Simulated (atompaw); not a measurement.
# A PAW (atompaw) potential for Tb, from input to tests

Do these settings give a usable potential? It is generated, then checked for scattering, ghosts and hardness.

Program: atompaw 4.2.0.5. Reference atom: PBE, scalar-relativistic, spherical and spin-unpolarised. All values are calculated.

### 1 The design

The settings as typed:

```json
{
  "element": "terbium (Tb, Z = 65)",
  "type": "PAW",
  "frozen core": "[Kr] 4d10",
  "valence charge": "19",
  "reference configuration": "4f9 5s2 5p6 5d0 6s2 6p0",
  "partial waves": "5s (bound): rc 2.20 bohr; 6s (bound): rc 2.35 bohr; 5p (bound): rc 1.70 bohr; 6p (bound, empty): rc 2.40 bohr; 5d (bound, empty): rc 3.00 bohr; 5d channel at 0.25 Ry: rc 3.00 bohr; 4f (bound): rc 1.60 bohr; 4f channel at 0.35 Ry: rc 1.60 bohr",
  "local potential": "troulliermartins scheme with l = 4 at 0 Ry, radius 2.05 bohr",
  "core correction": "smooth core density matched at 1.70 bohr",
  "augmentation charge": "sinc compensation charge, radius 2.85 bohr; PAW radius 3.00 bohr; waves and projectors: custom polynom2 7 10 vanderbiltortho"
}
```

The outer shells as boxes (Hund's rule for the drawing; the calculation is spin-unpolarised):

```
[Kr] core
4d [↑↓][↑↓][↑↓][↑↓][↑↓]
4f [↑↓][↑↓][↑ ][↑ ][↑ ][↑ ][↑ ]
5s [↑↓]
5p [↑↓][↑↓][↑↓]
5d [  ][  ][  ][  ][  ]
6s [↑↓]
6p [  ][  ][  ]
```

An earlier all-electron run gives the scale for the radii.

All-electron outer shells of the reference configuration (PBE, scalar-relativistic, ld1.x):

```
shell  level (eV)  outermost node (bohr)  outermost maximum (bohr)
   4p     -280.37                   0.28                      0.53
   4d     -146.92                   0.26                      0.55
   5s      -47.48                   0.64                      1.18
   5p      -24.83                   0.69                      1.35
   6s       -3.70                   1.60                      3.54
   4f       -3.03                      –                      0.56
   5d       -1.30                   0.78                      2.12
   6p       -1.17                   1.96                      4.83
```

### 2 Generation

The input, Tb.input:

```
Tb 65
GGA-PBE scalarrelativistic loggrid 2001 logderivrange -5 5 251
6 6 5 4 0 0
6 1 0
5 2 0
4 3 9
0 0 0
c
c
c
c
v
v
c
c
c
v
v
c
c
v
v
3
3.00 2.85 2.05 1.70
n
n
y
0.25
n
y
0.35
n
custom polynom2 7 10 vanderbiltortho sinc
4 0 troulliermartins
2.20
2.35
1.70
2.40
3.00
3.00
1.60
1.60
PWSCFOUT
UPFDX 0.0125d0 UPFXMIN -7.d0 UPFZMESH 65.d0
END
```

Command:

```
$ atompaw < Tb.input > Tb.log
```

What the program wrote to the file Tb (summary file):

```text
 Completed calculations for Tb (AE)

 Exchange-correlation type: GGA, Perdew-Burke-Ernzerhof

 Radial integration grid is logarithmic 
 r0 =   1.0423744E-04 h =   6.7754336E-03   n =      2001 rmax =   8.0000000E+01

 Scalar relativistic calculation

 AEatom converged in  58 iterations
   nz     =  65.00
   delta  =       9.145073385115E-16

 All Electron Orbital energies:         
  n  l      occupancy      energy
  1  0      2.0000000E+00 -3.8118062E+03
  2  0      2.0000000E+00 -6.3187098E+02
  3  0      2.0000000E+00 -1.4014536E+02
  4  0      2.0000000E+00 -2.7755876E+01
  5  0      2.0000000E+00 -3.4901363E+00
  6  0      2.0000000E+00 -2.7233835E-01
  2  1      6.0000000E+00 -5.6142856E+02
  3  1      6.0000000E+00 -1.1842544E+02
  4  1      6.0000000E+00 -2.0606711E+01
  5  1      6.0000000E+00 -1.8250620E+00
  6  1      0.0000000E+00 -8.6159048E-02
  3  2      1.0000000E+01 -9.0144457E+01
  4  2      1.0000000E+01 -1.0798504E+01
  5  2      0.0000000E+00 -9.5636024E-02
  4  3      9.0000000E+00 -2.2280400E-01

 Total energy
   Total                    :   -23417.88200940418756

 ---
 Completed calculations for Tb (SC)

 Exchange-correlation type: GGA, Perdew-Burke-Ernzerhof

 Radial integration grid is logarithmic 
 r0 =   1.0423744E-04 h =   6.7754336E-03   n =      2001 rmax =   8.0000000E+01

 Scalar relativistic calculation

 SCatom converged in   3 iterations
   nz     =  65.00
   delta  =       8.711775967900E-17

 Valence Electron Orbital energies:         
  n  l      occupancy      energy
   5  0      2.0000000E+00 -3.4901363E+00
   6  0      2.0000000E+00 -2.7233835E-01
   5  1      6.0000000E+00 -1.8250620E+00
   6  1      0.0000000E+00 -8.6159043E-02
   5  2      0.0000000E+00 -9.5636020E-02
   4  3      9.0000000E+00 -2.2280400E-01

 Total energy
   Total                    :   -23417.88200940626120
   Valence                  :     -728.45692943277641

 PAW parameters: 
       lmax =            3
         rc =    3.0122384962349251     
        irc =         1517
   rc_shape =    2.8533053461695808     
    rc_vloc =    2.0611070493759840     
    rc_core =    1.7049240023476357     
   Vloc: Norm-conserving Troullier-Martins with l= 4;e=   0.0000E+00
   Projector type: improved polynomial pseudization + Vanderbilt ortho.
   Sinc^2 compensation charge shape zeroed at   2.8533E+00

 Number of basis functions     8
 No.   n  nodes  l      Energy         Cp coeff         Occ
  1    5    4    0   -0.3490136E+01  0.3132462E+00  0.2000000E+01
  2    6    5    0   -0.2723384E+00  0.1300560E+02  0.2000000E+01
  3    5    3    1   -0.1825062E+01  0.4970741E+00  0.6000000E+01
  4    6    4    1   -0.8615904E-01  0.1057419E+03  0.0000000E+00
  5    5    2    2   -0.9563602E-01 -0.1047812E+03  0.0000000E+00
  6  999    3    2    0.2500000E+00 -0.6789604E+01  0.0000000E+00
  7    4    0    3   -0.2228040E+00 -0.2891282E+02  0.9000000E+01
  8  999    1    3    0.3500000E+00 -0.2304361E+03  0.0000000E+00

 Eigenvalues of overlap operator (in the basis of projectors):
    1        4.03817270E-01
    2        4.67364970E-01
    3        6.02378646E-01
    4        1.01743983E+01
    5        1.88494232E+02
    6        2.33067881E+04
    7        3.65337812E+04
    8        1.17805665E+05

 Orbital leakage outside PAW augmentation regions
   orb  is_core?  %out_of_sphere
   1 0    T           0.00
   2 0    T           0.00
   3 0    T           0.00
   4 0    T           0.00
   5 0    F           0.29
   6 0    F          78.06
   2 1    T          -0.00
   3 1    T           0.00
   4 1    T           0.00
   5 1    F           2.00
   6 1    F          94.54
   3 2    T           0.00
   4 2    T           0.00
   5 2    F          50.62
   4 3    F           1.07

 Summary of PAW energies
   Total valence energy     :   -728.45692880826152
   Smooth energy            :    -13.51755791326638
   One center               :   -714.93937089499514
   Smooth kinetic           :     33.52886070065014
   Vloc energy              :    -35.90417320385545
   Smooth exch-corr         :    -12.67589123243597
   One-center xc            :   -499.05958403998829
```

Run time: 18 s. Hardware: 1 thread of Intel Xeon 6975P-C, shared host.

All-electron and pseudo partial waves u(r) = r·R(r), from the program's wave files:

| r (bohr) | 5d AE | 5d PS | 6p AE | 6p PS |
| --- | --- | --- | --- | --- |
| 0.115 | 0.1312 | 0.0001 | -0.0305 | -0.0009 |
| 0.231 | 0.0374 | 0.0007 | -0.0382 | -0.0037 |
| 0.346 | -0.1409 | 0.0022 | 0.0652 | -0.0082 |
| 0.462 | -0.2120 | 0.0053 | 0.0990 | -0.0143 |
| 0.577 | -0.1763 | 0.0103 | 0.0595 | -0.0216 |
| 0.692 | -0.0841 | 0.0178 | -0.0096 | -0.0299 |
| 0.808 | 0.0273 | 0.0282 | -0.0777 | -0.0386 |
| 0.923 | 0.1351 | 0.0419 | -0.1293 | -0.0471 |
| 1.038 | 0.2310 | 0.0592 | -0.1614 | -0.0547 |
| 1.154 | 0.3122 | 0.0807 | -0.1749 | -0.0607 |
| 1.269 | 0.3775 | 0.1063 | -0.1726 | -0.0640 |
| 1.385 | 0.4291 | 0.1364 | -0.1581 | -0.0638 |
| 1.500 | 0.4680 | 0.1703 | -0.1347 | -0.0593 |
| 1.615 | 0.4965 | 0.2080 | -0.1051 | -0.0498 |
| 1.731 | 0.5167 | 0.2491 | -0.0712 | -0.0346 |
| 1.846 | 0.5298 | 0.2920 | -0.0353 | -0.0139 |
| 1.962 | 0.5374 | 0.3360 | 0.0018 | 0.0122 |
| 2.077 | 0.5405 | 0.3786 | 0.0386 | 0.0424 |
| 2.192 | 0.5403 | 0.4181 | 0.0747 | 0.0755 |
| 2.308 | 0.5374 | 0.4527 | 0.1099 | 0.1099 |
| 2.423 | 0.5325 | 0.4797 | 0.1433 | 0.1433 |
| 2.538 | 0.5261 | 0.4980 | 0.1749 | 0.1749 |
| 2.654 | 0.5185 | 0.5068 | 0.2051 | 0.2051 |
| 2.769 | 0.5102 | 0.5070 | 0.2330 | 0.2330 |
| 2.885 | 0.5012 | 0.5009 | 0.2593 | 0.2593 |
| 3.000 | 0.4919 | 0.4919 | 0.2835 | 0.2835 |

### 3 Logarithmic derivatives

Taken from the files of the generation run. The phase is arctan(r·u′/u) with u = r·R, unwrapped, with energies in Ry. A pole is an energy at which the radial function vanishes at the test radius. The pseudo phase is shifted by a multiple of π to meet the all-electron one at the reference energy. Levels narrower than the energy grid can be missing from the poles. The last column is the largest difference on the grid between −1 and +1 Ry.

| channel | radius (bohr) | reference (Ry) | poles AE | poles PS | window around the reference with phases within 0.05 rad (Ry) | largest difference near zero (rad) |
| --- | --- | --- | --- | --- | --- | --- |
| s | 3.01 | -0.27 | -3.45, 2.18 | -3.45, 1.93, 4.14 | below 2.3 | 0.010 |
| p | 3.01 | -0.09 | -1.70, 3.44 | -1.70, 2.57 | below 0.8 | 0.069 |
| d | 3.01 | -0.10 | 0.64 | 0.64, 4.95 | below 2.4 | 0.000 |
| f | 3.01 | -0.22 | -0.19, 3.32 | -0.19, 3.38 | below 4.7 | 0.000 |

Phases (rad) along the scan:

| E (Ry) | p AE | p PS | f AE | f PS |
| --- | --- | --- | --- | --- |
| -5.00 | 1.411 | 1.411 | 1.431 | 1.431 |
| -4.52 | 1.401 | 1.400 | 1.425 | 1.425 |
| -4.04 | 1.388 | 1.387 | 1.418 | 1.418 |
| -3.56 | 1.371 | 1.370 | 1.409 | 1.409 |
| -3.08 | 1.346 | 1.345 | 1.400 | 1.400 |
| -2.60 | 1.300 | 1.299 | 1.388 | 1.388 |
| -2.12 | 1.105 | 1.103 | 1.373 | 1.373 |
| -1.64 | -1.627 | -1.627 | 1.353 | 1.353 |
| -1.16 | -1.779 | -1.780 | 1.326 | 1.326 |
| -0.68 | -1.862 | -1.863 | 1.279 | 1.279 |
| -0.20 | -1.974 | -1.974 | -1.540 | -1.540 |
| 0.28 | -2.206 | -2.208 | -1.929 | -1.929 |
| 0.76 | -2.913 | -2.948 | -2.099 | -2.099 |
| 1.24 | -4.006 | -4.076 | -2.574 | -2.573 |
| 1.72 | -4.402 | -4.463 | -3.819 | -3.812 |
| 2.20 | -4.553 | -4.625 | -4.400 | -4.395 |
| 2.68 | -4.634 | -4.740 | -4.590 | -4.584 |
| 3.16 | -4.687 | -4.901 | -4.687 | -4.680 |
| 3.64 | -4.728 | -5.742 | -4.757 | -4.747 |
| 4.12 | -4.765 | -7.476 | -4.824 | -4.805 |
| 4.60 | -4.803 | -7.683 | -4.910 | -4.873 |

### 4 Plane-wave convergence, by spherical Bessel functions

This step uses the generator's waves and projectors in a separate script. Basis: spherical Bessel functions vanishing at 20 bohr, q² up to the cutoff; potential fixed at the reference.

All-electron valence levels (Ry): 5s -3.4901, 6s -0.2723, 5p -1.8251, 6p -0.0862, 5d -0.0956, 4f -0.2228. The lowest levels of each channel (Ry) by cutoff; the last column sums, over occupied levels, occupation times the distance from the level at 400 Ry. A positive value at high cutoff is not a bound level.

| cutoff (Ry) | s #1 | s #2 | p #1 | p #2 | d #1 | f #1 | Σ f·Δε (mRy) |
| --- | --- | --- | --- | --- | --- | --- | --- |
| 8 | -3.4865 | -0.2704 | -1.3261 | -0.0829 | -0.0850 | 0.0939 | 5851.3 |
| 25 | -3.4901 | -0.2723 | -1.8250 | -0.0860 | -0.0953 | -0.2009 | 193.9 |
| 50 | -3.4901 | -0.2723 | -1.8251 | -0.0861 | -0.0956 | -0.2119 | 94.3 |
| 100 | -3.4901 | -0.2723 | -1.8251 | -0.0861 | -0.0956 | -0.2150 | 66.4 |
| 180 | -3.4901 | -0.2723 | -1.8251 | -0.0861 | -0.0956 | -0.2194 | 27.1 |
| 300 | -3.4901 | -0.2723 | -1.8251 | -0.0861 | -0.0956 | -0.2218 | 4.9 |
| 400 | -3.4901 | -0.2723 | -1.8251 | -0.0861 | -0.0956 | -0.2224 | 0.0 |

The sum stays within 10 mRy from 300 Ry and within 1 mRy only somewhere over 300 Ry. The sum leaves out empty levels, which can need more. Ghost test: no level below the all-electron spectrum of its channel (s, p, d, f tested).

### 5 What came out

| quantity | value |
| --- | --- |
| cutoffs for 10 and 1 mRy, occupied levels | 300 Ry and over 300 Ry |
| bound ghosts | none found |
| largest phase difference near zero energy, channels read | 0.069 rad |
| lowest eigenvalue of the overlap (Bessel basis) | 0.413 (p) |
| share of valence orbitals outside the PAW sphere | 5s 0 %, 6s 78 %, 5p 2 %, 6p 95 %, 5d 51 %, 4f 1 % |
| UPF file | written |

It counts as very hard, with 300 Ry needed at the looser tolerance. The tighter tolerance needs over 300 Ry, and converged work needs a cutoff nearer that. The slowest occupied level is 4f: taken alone it needs 300 Ry to come within 1 mRy, against 18 Ry for 5s. It is free of bound ghosts as far as tested. Near zero energy the largest phase difference among the channels read is 0.07 rad, in the p channel. These are tests on the free atom; a crystal test is still owed.
